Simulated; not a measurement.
CH7AlN2O, SMILES C[O][Al]([NH2])[NH2]: vertical energies of changing the electron count, run with the program's Python interface.

`ip_ch7aln2o.py`:
```python
"""Vertical ionisation energy and electron affinity of CH7AlN2O."""

import logging
import sys

import dft
from ase import Atoms

logging.basicConfig(stream=sys.stdout, format="[%(levelname)s] %(message)s")
logger = logging.getLogger("run")
logger.setLevel(logging.INFO)

SETTINGS = {
    "basis_set": "def2-SVPD",
    "xc": "pbe0",
}


def energy(molecule, charge=0, unpaired=0):
    calc = (
        molecule.calculation()
        .basis(gaussian=SETTINGS["basis_set"])
        .functional(SETTINGS["xc"])
    )
    if charge:
        calc = calc.charge(charge)
    if unpaired:
        calc = calc.spin("collinear", total=unpaired)
    report = calc.run().report
    if report["published_state_doubts"]:
        print("  doubts:", report["published_state_doubts"])
    return report["free_energy_ev"]


def main() -> None:
    atoms = Atoms(["C", "O", "Al", "N", "N", "H", "H", "H", "H", "H", "H", "H"], positions=[
        (-1.4076, 0.4275, 1.1552),
        (-1.4854, 0.1938, -0.2337),
        (0.1981, -0.2101, -0.8284),
        (1.464, 1.1908, -1.4245),
        (0.8505, -2.0256, -0.7875),
        (-1.119, -0.398, 1.7251),
        (-0.7922, 1.3599, 1.3698),
        (-2.4486, 0.7312, 1.4666),
        (2.2041, 1.2218, -0.7202),
        (0.8731, 2.0796, -1.2761),
        (1.6399, -2.0453, -0.0797),
        (0.1002, -2.5806, -0.3328),
    ])
    geometry = dft.Crystal.molecule_from_ase(atoms)

    # total-energy differences at one geometry
    parent = energy(geometry, 0, 0)
    cation = energy(geometry, 1, 1)
    logger.info(f"E(N)   = {parent:.5f} eV")
    logger.info(f"E(N-1) = {cation:.5f} eV  (1 unpaired)")
    logger.info(f"vertical ionisation energy {cation - parent:.3f} eV")
    anion = energy(geometry, -1, 1)
    logger.info(f"E(N+1) = {anion:.5f} eV  (1 unpaired)")
    logger.info(f"vertical electron affinity {parent - anion:.3f} eV" + ("" if anion < parent else " (unbound in this basis)"))
    logger.info(f"fundamental gap IP - EA = {cation + anion - 2 * parent:.3f} eV")


if __name__ == "__main__":
    main()
```

What does it cost to change the electron count at this fixed geometry?

At this unrelaxed geometry removing an electron costs 9.33 eV and an added one is unbound in this basis (by 0.22 eV).

What the script printed:

```console
$ python ip_ch7aln2o.py
[INFO] E(N)   = -12760.57836 eV
[INFO] E(N-1) = -12751.24796 eV  (1 unpaired)
[INFO] vertical ionisation energy 9.330 eV
[INFO] E(N+1) = -12760.35409 eV  (1 unpaired)
[INFO] vertical electron affinity -0.224 eV (unbound in this basis)
[INFO] fundamental gap IP - EA = 9.555 eV
```

The settings weren't tested for convergence. The geometry is a force-field or estimated start, not a minimum of this method, and the basis set is short of its limit. All parts are taken at fixed geometry, without zero-point energy. At an unrelaxed start these energies can be a whole eV from those at the minimum, and a small affinity can change sign. A negative electron affinity means that the anion is unbound here; its size hangs on the basis and tends to about zero as the basis grows, and so does its part in any gap built on it. The whole script took 43 s on 1 thread of Arm Neoverse V2, on a shared host, peak memory 0.55 GiB.
